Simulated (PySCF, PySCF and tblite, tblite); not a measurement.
# C7H10O: telling isomers apart by computed NMR, part 2 of 4

PySCF and tblite. Atoms count from 0. The steps go on from the part before.

## Step 6: Single-point energy, isomer A, conformer 2: B3LYP/def2-SVP in dichloromethane

The job: settings as JSON, then the geometry in Å.

```
{"job": {"xc": "B3LYP", "basis": "def2-SVP", "solvent": "dichloromethane", "kind": "sp"}, "charge": 0, "multiplicity": 1}
C      2.793793     0.170871     0.784403
C      1.879385     0.024420     0.026936
C      0.753055    -0.144861    -0.872617
C     -0.217242     1.040584    -0.755772
C     -0.892658     1.005189     0.612817
C     -1.559786    -0.355515     0.812885
O     -0.633378    -1.412526     0.709658
C     -0.007553    -1.445307    -0.547775
H      3.603230     0.293944     1.440005
H      1.134976    -0.214691    -1.898483
H      0.320899     1.980535    -0.892560
H     -0.973251     0.959697    -1.541782
H     -0.139509     1.147736     1.389799
H     -1.638967     1.796235     0.695813
H     -2.360885    -0.487974     0.066181
H     -1.991378    -0.438895     1.812379
H     -0.758412    -1.618691    -1.337749
H      0.678923    -2.294433    -0.515794
```

Standard output:

```text
coarse grid: 14888 points
cycle   1  E = -347.4947399645  dE =  1.028e+00  |g| = 6.350e-01  |ddm| = 4.642e+00
cycle   2  E = -347.4359318200  dE =  5.881e-02  |g| = 8.585e-01  |ddm| = 1.799e+00
cycle   3  E = -347.5798650565  dE = -1.439e-01  |g| = 1.134e-01  |ddm| = 1.168e+00
cycle   4  E = -347.5823078532  dE = -2.443e-03  |g| = 3.396e-02  |ddm| = 1.433e-01
cycle   5  E = -347.5825453477  dE = -2.375e-04  |g| = 1.500e-02  |ddm| = 4.875e-02
cycle   6  E = -347.5825880082  dE = -4.266e-05  |g| = 7.070e-03  |ddm| = 1.943e-02
cycle   7  E = -347.5826004378  dE = -1.243e-05  |g| = 1.062e-03  |ddm| = 6.470e-03
cycle   8  E = -347.5826007331  dE = -2.953e-07  |g| = 1.526e-04  |ddm| = 1.255e-03
final grid: 143384 points
cycle   9  E = -347.6590870971  dE = -5.583e-05  |g| = 5.899e-03  |ddm| = 5.127e-02
cycle  10  E = -347.6590808391  dE =  6.258e-06  |g| = 8.102e-03  |ddm| = 1.388e-02
cycle  11  E = -347.6590954680  dE = -1.463e-05  |g| = 1.140e-03  |ddm| = 8.144e-03
cycle  12  E = -347.6590957345  dE = -2.665e-07  |g| = 3.831e-04  |ddm| = 1.382e-03
cycle  13  E = -347.6590957656  dE = -3.110e-08  |g| = 1.566e-04  |ddm| = 4.456e-04
cycle  14  E = -347.6590957711  dE = -5.545e-09  |g| = 3.754e-05  |ddm| = 1.847e-04
cycle  15  E = -347.6590957714  dE = -2.924e-10  |g| = 7.973e-06  |ddm| = 5.597e-05
converged SCF energy = -347.6590957714
```

It took 24 s on 1 thread of AMD EPYC, shared host; peak memory 0.66 GiB.

Key values: HOMO -6.87 eV, LUMO 1.12 eV; dipole 2.15 D.

## Step 7: Averages, isomer A: properties at B97-2/pcSseg-1 in dichloromethane

The job: settings as JSON, then the geometry in Å.

```
{"job": {"study": "conf", "smiles": "C#C[C@@H]1CCCOC1", "search": {"seed": 6033, "n_embed": 60, "ff_keep": 14, "window": 2.5, "nmax": 6, "temps": [250, 298.15, 350], "t_ref": 298.15, "order": 0.001}, "level": {"nmr": {"xc": "B97-2", "basis": "pcSseg-1", "solvent": "dichloromethane"}, "sp": {"xc": "B3LYP", "basis": "def2-SVP", "solvent": "dichloromethane"}}, "kind": "conf"}, "charge": 0, "multiplicity": 1}
C      3.334607    -0.318462    -0.166237
C      2.187644    -0.204305     0.155292
C      0.789001    -0.068217     0.508803
C     -0.076544    -1.089116    -0.243951
C     -1.545527    -0.838413     0.088920
C     -1.894206     0.619383    -0.214348
O     -1.071240     1.512428     0.501656
C      0.287299     1.348891     0.175748
H      4.344466    -0.420128    -0.430920
H      0.675560    -0.229067     1.587773
H      0.085410    -0.972500    -1.319019
H      0.214644    -2.104096     0.033310
H     -2.190176    -1.498029    -0.493380
H     -1.719415    -1.030946     1.149785
H     -2.917194     0.850693     0.089735
H     -1.792641     0.805427    -1.296101
H      0.830653     2.096596     0.757928
H      0.448900     1.546178    -0.896649
```

Standard output:

```text
conformer  sym    E(xTB)   E(DFT)   G(298.15 K)  weight  dipole/D
    1     C1      0.000    0.000    0.000   0.7773    1.534
    2     C1      0.887    0.698    0.740   0.2227    2.148

mean shielding (ppm) by class
class atoms           250 K   298.15 K      350 K
  0 C  0            113.053    113.055    113.057
  1 C  1             97.354     97.277     97.212
  2 C  2              156.3    156.319    156.336
  3 C  3            152.198    152.294    152.375
  4 C  4            157.467    157.582    157.678
  5 C  5             115.35    115.335    115.322
  6 O  6            287.008    287.445    287.812
  7 C  7            111.546    111.566    111.582
  8 H  8             30.039     30.037     30.036
  9 H  9             29.244     29.242     29.241
 10 H  10            30.191     30.175     30.163
 11 H  11            29.687     29.701     29.714
 12 H  12             30.17     30.143     30.121
 13 H  13            30.247     30.257     30.267
 14 H  14            27.823     27.842     27.858
 15 H  15            28.154     28.132     28.114
 16 H  16            27.653      27.67     27.685
 17 H  17            28.224     28.199     28.179
```

The search (ETKDG and KDG, MMFF94s, GFN2-xTB) embedded 60 structures, kept 8 distinct ones after the force field and 2 after xTB; 2 were carried on (window 2.5 kcal/mol at the search's own energies). Energies: B3LYP/def2-SVP in dichloromethane with D3(BJ).

Conformer by conformer (298 K):

```csv
no.,group,mirror pair,ΔE xTB,ΔE DFT,ΔG,weight (%),μ (D),"A, B, C (GHz)"
1,C1,no,0.00,0.00,0.00,77.7,1.53,"4.47, 1.45, 1.17"
2,C1,no,0.89,0.70,0.74,22.3,2.15,"3.17, 1.82, 1.61"
```

Energies in kcal/mol. ΔG holds xTB vibrations and rotation, symmetry numbers and mirror pairs.

Weights (%) by temperature:

```csv
no.,250 K,298 K,350 K
1,81.2,77.7,74.8
2,18.8,22.3,25.2
```

Other ways of weighting, at the same temperature:

```csv
scheme,1,2,mean μ (D)
DFT free energy,78,22,1.67
"DFT energy, symmetry counted",76,24,1.68
DFT energy alone,76,24,1.68
"xTB energy, symmetry counted",82,18,1.65
xTB free energy,83,17,1.64
lowest conformer only,100,0,1.53
equal weights,50,50,1.84
```

Shifts against references run at the same level (1H TMS 31.80, 13C TMS 187.0 ppm of shielding), by class of atoms, at 298 K:

```csv
atoms,environment,no. 1,no. 2,average
C1,alkyne carbon,89.2,91.4,89.7
C7,sp3 CH2 bonded to O,75.5,75.0,75.4
C0,terminal alkyne carbon,73.9,73.9,73.9
C5,sp3 CH2 bonded to O,71.5,72.0,71.6
C3,sp3 CH2 in a ring,35.3,32.5,34.7
C2,propargylic sp3 CH,30.8,30.2,30.7
C4,sp3 CH2 in a ring,30.1,26.8,29.4
H16,hydrogen on an sp3 CH2 bonded to O,4.24,3.74,4.13
H14,hydrogen on an sp3 CH2 bonded to O,4.08,3.54,3.96
H15,hydrogen on an sp3 CH2 bonded to O,3.53,4.16,3.67
H17,hydrogen on an sp3 CH2 bonded to O,3.44,4.15,3.60
H9,hydrogen on a propargylic sp3 CH,2.55,2.59,2.56
H11,hydrogen on an sp3 CH2 in a ring,2.19,1.77,2.10
H8,hydrogen on a terminal alkyne carbon,1.75,1.81,1.76
H12,hydrogen on an sp3 CH2 in a ring,1.48,2.26,1.66
H10,hydrogen on an sp3 CH2 in a ring,1.53,1.97,1.63
H13,hydrogen on an sp3 CH2 in a ring,1.61,1.30,1.54
O6,ether oxygen,284.6 (σ),297.3 (σ),287.4 (σ)
```

Effective distances for nuclear Overhauser effects, ⟨r⁻⁶⟩^(−1/6) over all pairs of two classes (Å): H10···H11 1.77; H12···H13 1.77; H14···H15 1.79; H16···H17 1.79; H9···H16 2.46; H9···H11 2.47; H12···H15 2.47; H13···H14 2.47.

## Step 8: GFN2-xTB relaxation, isomer B, conformer 1

The job: settings as JSON, then the geometry in Å.

```
{"job": {"xc": "GFN2-xTB", "basis": "xTB", "kind": "relax"}, "charge": 0, "multiplicity": 1}
C      3.167500    -0.961500    -0.332800
C      2.024700    -0.670800    -0.047500
C      0.652400    -0.332300     0.330300
C     -0.358200    -1.077600    -0.559000
C     -1.778600    -0.631600    -0.238300
O     -1.907700     0.781000    -0.414400
C     -1.052600     1.512500     0.470200
C      0.415400     1.184400     0.215600
H      4.165900    -1.212600    -0.593700
H      0.474900    -0.625800     1.376400
H     -0.271000    -2.168900    -0.400200
H     -0.142300    -0.891100    -1.606800
H     -2.483600    -1.108800    -0.925600
H     -2.071300    -0.906000     0.770100
H     -1.233900     2.584900     0.306400
H     -1.335500     1.290000     1.523100
H      0.675900     1.518000    -0.797000
H      1.049200     1.722300     0.911600
```

Standard output:

```text
step      E/eV     max force
  0    -655.45202    1.373
  1    -655.44258    3.581
  2    -655.49469    0.418
  3    -655.50305    0.309
  4    -655.51381    0.194
  5    -655.51988    0.162
  6    -655.52236    0.111
  7    -655.52393    0.093
  8    -655.52487    0.068
  9    -655.52552    0.051
 10    -655.52595    0.040
 11    -655.52595    0.040
 12    -655.52613    0.039
 13    -655.52622    0.267
 14    -655.52666    0.072
 15    -655.52679    0.047
 16    -655.52717    0.026
 17    -655.52750    0.054
 18    -655.52772    0.044
 19    -655.52790    0.028
 20    -655.52805    0.029
 21    -655.52819    0.030
 22    -655.52832    0.024
 23    -655.52842    0.017
 24    -655.52847    0.014
 25    -655.52849    0.011
 26    -655.52852    0.013
 27    -655.52855    0.015
 28    -655.52859    0.012
 29    -655.52862    0.012
 30    -655.52864    0.012
 31    -655.52866    0.014
 32    -655.52868    0.016
 33    -655.52871    0.015
 34    -655.52874    0.013
 35    -655.52876    0.013
 36    -655.52879    0.013
 37    -655.52881    0.014
 38    -655.52884    0.016
 39    -655.52887    0.014
 40    -655.52889    0.011
 41    -655.52891    0.011
 42    -655.52892    0.008
 43    -655.52893    0.007
 44    -655.52894    0.010
 45    -655.52896    0.014
 46    -655.52899    0.017
 47    -655.52901    0.014
 48    -655.52903    0.009
 49    -655.52904    0.006
 50    -655.52905    0.004
 51    -655.52905    0.005
 52    -655.52906    0.004
```

The energy fell by 0.077 eV, and the atoms moved 0.04 Å (root mean square).

**GFN2-xTB relaxation, isomer B, conformer 2**

The job: settings as JSON, then the geometry in Å.

```
{"job": {"xc": "GFN2-xTB", "basis": "xTB", "kind": "relax"}, "charge": 0, "multiplicity": 1}
C      2.475100    -0.410800     1.372700
C      1.717100    -0.228800     0.437900
C      0.817300    -0.022000    -0.691700
C      0.075900     1.329300    -0.578500
C     -1.038500     1.259300     0.475500
O     -1.942600     0.192300     0.173500
C     -1.291700    -1.075400     0.228300
C     -0.188600    -1.164700    -0.817100
H      3.133900    -0.566100     2.195400
H      1.418600     0.005200    -1.599800
H     -0.376600     1.552100    -1.545600
H      0.767400     2.132100    -0.328200
H     -0.648500     1.143900     1.494100
H     -1.607400     2.192200     0.445100
H     -0.907400    -1.241200     1.244700
H     -2.054300    -1.842600     0.052700
H      0.305900    -2.140000    -0.758400
H     -0.664500    -1.108600    -1.812100
```

Standard output:

```text
step      E/eV     max force
  0    -655.43307    1.964
  1    -655.39286    4.781
  2    -655.47956    0.284
  3    -655.48626    0.235
  4    -655.50335    0.271
  5    -655.50742    0.207
  6    -655.51065    0.114
  7    -655.51170    0.099
  8    -655.51299    0.092
  9    -655.51381    0.063
 10    -655.51462    0.060
 11    -655.51542    0.067
 12    -655.51632    0.087
 13    -655.51709    0.073
 14    -655.51764    0.041
 15    -655.51805    0.048
 16    -655.51849    0.055
 17    -655.51902    0.064
 18    -655.51962    0.064
 19    -655.52030    0.067
 20    -655.52118    0.075
 21    -655.52238    0.095
 22    -655.52379    0.089
 23    -655.52508    0.080
 24    -655.52608    0.081
 25    -655.52691    0.077
 26    -655.52769    0.064
 27    -655.52833    0.053
 28    -655.52879    0.061
 29    -655.52916    0.054
 30    -655.52951    0.048
 31    -655.52980    0.040
 32    -655.52980    0.040
 33    -655.52991    0.034
 34    -655.52994    0.173
 35    -655.53013    0.038
 36    -655.53018    0.029
 37    -655.53030    0.019
 38    -655.53035    0.018
 39    -655.53041    0.025
 40    -655.53047    0.026
 41    -655.53053    0.018
 42    -655.53057    0.013
 43    -655.53060    0.010
 44    -655.53062    0.007
 45    -655.53063    0.007
 46    -655.53063    0.007
 47    -655.53064    0.005
 48    -655.53064    0.004
 49    -655.53065    0.004
 50    -655.53065    0.004
 51    -655.53065    0.004
 52    -655.53066    0.004
```

Gain 0.098 eV; displacement 0.10 Å root mean square.

## Step 9: Shieldings, isomer B, conformer 1: B97-2/pcSseg-1 in dichloromethane

The job: settings as JSON, then the geometry in Å.

```
{"job": {"xc": "B97-2", "basis": "pcSseg-1", "solvent": "dichloromethane", "kind": "nmr", "pop": false}, "charge": 0, "multiplicity": 1}
C      3.139721    -0.961276    -0.307147
C      2.016463    -0.682578    -0.003387
C      0.649606    -0.332983     0.334967
C     -0.346178    -1.070682    -0.571093
C     -1.767041    -0.614043    -0.237724
O     -1.922691     0.779229    -0.377591
C     -1.052674     1.491325     0.471507
C      0.416140     1.176872     0.185174
H      4.126292    -1.209942    -0.562418
H      0.464264    -0.621053     1.378703
H     -0.262814    -2.149841    -0.434429
H     -0.126231    -0.834464    -1.614124
H     -2.489651    -1.063431    -0.922351
H     -2.018834    -0.915692     0.792899
H     -1.265279     2.547943     0.295193
H     -1.281891     1.253888     1.523878
H      0.657589     1.478693    -0.835920
H      1.054451     1.734352     0.872207
```

Standard output:

```text
coarse grid: 14888 points
cycle   1  E = -347.6171209846  dE =  1.082e+00  |g| = 6.160e-01  |ddm| = 3.955e+00
cycle   2  E = -347.5757532553  dE =  4.137e-02  |g| = 7.974e-01  |ddm| = 1.330e+00
cycle   3  E = -347.6936665940  dE = -1.179e-01  |g| = 1.107e-01  |ddm| = 8.224e-01
cycle   4  E = -347.6959211899  dE = -2.255e-03  |g| = 2.869e-02  |ddm| = 1.074e-01
cycle   5  E = -347.6960886928  dE = -1.675e-04  |g| = 1.162e-02  |ddm| = 3.129e-02
cycle   6  E = -347.6961130152  dE = -2.432e-05  |g| = 5.845e-03  |ddm| = 1.302e-02
cycle   7  E = -347.6961212720  dE = -8.257e-06  |g| = 9.385e-04  |ddm| = 4.383e-03
final grid: 143384 points
cycle   8  E = -347.7506340052  dE = -7.705e-05  |g| = 6.423e-03  |ddm| = 5.731e-02
cycle   9  E = -347.7506247608  dE =  9.244e-06  |g| = 9.637e-03  |ddm| = 1.125e-02
cycle  10  E = -347.7506412080  dE = -1.645e-05  |g| = 6.041e-04  |ddm| = 6.883e-03
cycle  11  E = -347.7506412418  dE = -3.383e-08  |g| = 4.695e-04  |ddm| = 8.730e-04
cycle  12  E = -347.7506412933  dE = -5.156e-08  |g| = 1.239e-04  |ddm| = 4.144e-04
cycle  13  E = -347.7506412970  dE = -3.642e-09  |g| = 2.053e-05  |ddm| = 1.113e-04
cycle  14  E = -347.7506412971  dE = -9.459e-11  |g| = 5.889e-06  |ddm| = 2.270e-05
converged SCF energy = -347.7506412971

GIAO shielding tensors (ppm)
atom      isotropic    diamagn.    paramagn.     s11        s22        s33       span
  0 C      114.566     257.680    -143.114     45.916     47.767    250.015    204.099
  1 C       94.441     256.620    -162.179    -11.104     -3.835    298.263    309.367
  2 C      158.055     248.363     -90.308    150.676    151.906    171.584     20.907
  3 C      149.696     248.279     -98.583    140.699    148.450    159.938     19.239
  4 C      115.732     243.784    -128.052     91.127    101.788    154.281     63.154
  5 O      289.782     396.071    -106.289    238.735    298.228    332.382     93.648
  6 C      115.735     243.786    -128.051     91.136    101.811    154.259     63.123
  7 C      149.700     248.282     -98.582    140.687    148.479    159.935     19.247
  8 H       30.014      34.731      -4.717     24.692     24.740     40.611     15.919
  9 H       29.329      29.732      -0.403     24.903     29.252     33.832      8.929
 10 H       30.060      29.959       0.101     26.040     28.527     35.613      9.572
 11 H       30.166      30.665      -0.499     26.813     29.152     34.533      7.719
 12 H       27.654      27.769      -0.115     22.941     26.842     33.179     10.238
 13 H       28.231      29.001      -0.770     23.348     27.956     33.390     10.042
 14 H       27.656      27.773      -0.117     22.941     26.845     33.182     10.241
 15 H       28.235      29.007      -0.772     23.354     27.960     33.391     10.038
 16 H       30.167      30.665      -0.498     26.818     29.150     34.534      7.715
 17 H       30.060      29.959       0.101     26.040     28.526     35.614      9.574
```

It took 49 s on 1 thread of AMD EPYC, shared host; peak memory 1 GiB.

Key values: HOMO -7.07 eV, LUMO 1.23 eV; dipole 1.20 D.

(Continued in part 3 of 4.)
